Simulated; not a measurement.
# Te4Mo2H: the cost of one run

Method: DFT PBE+D3(BJ), scalar-relativistic, plane waves, PAW.

14 further runs of the same task are left out: 1 that didn't finish, 13 set aside as unsound or not needed.

### Step 1. The starting structure

Symmetry: Cm, No. 8, monoclinic system. Conventional cell: a = 12.140 Å, b = 7.009 Å, c = 21.633 Å, α = 90.00°, β = 90.00°, γ = 90.00°. Around Mo (site symmetry m) lie 2 H at 2.50 Å and 6 Te at 2.72 Å. Mo (site symmetry 1) is surrounded by 6 Te at 2.72 Å. Mo (site symmetry m) has 6 Te at 2.72 Å as nearest neighbours. Te (site symmetry m) has 3 Mo at 2.72 Å as nearest neighbours. Te (site symmetry 1) is surrounded by 1 H at 1.50 Å. Te (site symmetry 1) has 3 Mo at 2.72 Å as nearest neighbours. Only part of the 10 independent sites is listed.

Structure file:

```
Mo Te H
1.0
     7.00876    0.00000    0.00000
    -3.50438    6.06977    0.00000
     0.00000    0.00000   21.63349
Mo Te H
4 8 2
Cartesian
  0.0000 0.0000 5.8167
  -1.7522 3.0349 5.8167
  3.5044 0.0000 5.8167
  1.7522 3.0349 5.8167
  0.0000 2.0233 7.6335
  -1.7522 5.0581 7.6335
  3.5044 2.0233 7.6335
  1.7522 5.0581 7.6335
  0.0000 2.0233 4.0000
  -1.7522 5.0581 4.0000
  3.5044 2.0233 4.0000
  1.7522 5.0581 4.0000
  3.1794 5.0581 8.0835
  3.8294 5.0581 8.0835
```

This is the geometry of the first run shown, built on a cell relaxed beforehand with the same method.

### Step 2. What is varied

Atoms count from 1 in the order of the input.

H2 lies flat over one site of a rigid substrate while its bond length and height are varied.

- distance H13-H14: 8 values from 0.650 to 2.650 Å
- height of the H2 axis above the plane of Te5: 9 values from 0.45 to 3.60 Å

Nothing else is relaxed. Points are written as (first, second).

### Step 3. Point (0.650 Å, 0.45 Å)

The cell repeats along c, and a dipole correction in the vacuum removes the field between the copies.

Contents of input.yaml:

```yaml
crystal:
  lattice:
    - [7.0087633048, 0.0, 0.0]
    - [-3.5043816524, 6.069767071, 0.0]
    - [0.0, 0.0, 21.6334866944]
  atoms:
    - { symbol: Mo, position: [0.0, 0.0, 0.2688768311] }
    - { symbol: Mo, position: [0.0, 0.5, 0.2688768311] }
    - { symbol: Mo, position: [0.5, 0.0, 0.2688768311] }
    - { symbol: Mo, position: [0.5, 0.5, 0.2688768311] }
    - { symbol: Te, position: [0.1666666667, 0.3333333333, 0.352855127] }
    - { symbol: Te, position: [0.1666666667, 0.8333333333, 0.352855127] }
    - { symbol: Te, position: [0.6666666667, 0.3333333333, 0.352855127] }
    - { symbol: Te, position: [0.6666666667, 0.8333333333, 0.352855127] }
    - { symbol: Te, position: [0.1666666667, 0.3333333333, 0.1848985352] }
    - { symbol: Te, position: [0.1666666667, 0.8333333333, 0.1848985352] }
    - { symbol: Te, position: [0.6666666667, 0.3333333333, 0.1848985352] }
    - { symbol: Te, position: [0.6666666667, 0.8333333333, 0.1848985352] }
    - { symbol: H, position: [0.8702961465, 0.8333333333, 0.3736562122] }
    - { symbol: H, position: [0.9630371868, 0.8333333333, 0.3736562122] }
basis:
  ecutwfc: 420
kpoints:
  mp_grid: { grid: [6, 6, 1] }
hamiltonian:
  xc: pbe
  dispersion: d3bj
scf:
  occupations: { method: gaussian, width: 0.05 }
output:
  forces: true
  eigenvalues: true
  write_density: true
  write_potential: true
  elf: true
  volumetric_format: npy
efield:
  axis: 3
  dipole_correction: true
  ramp_width: 0.04
```

Launch:

```console
> dft run input.yaml --threads 4 --pin off --max-ram 12288MiB --backend cpu --events-out ev --progress --plain --runs-dir out
```

**Question.** How long does this run take on 4 threads of Intel Xeon Platinum 8488C (Sapphire Rapids), shared host, and how much memory does it need?

About 36 s, with a peak of 2.7 GiB.
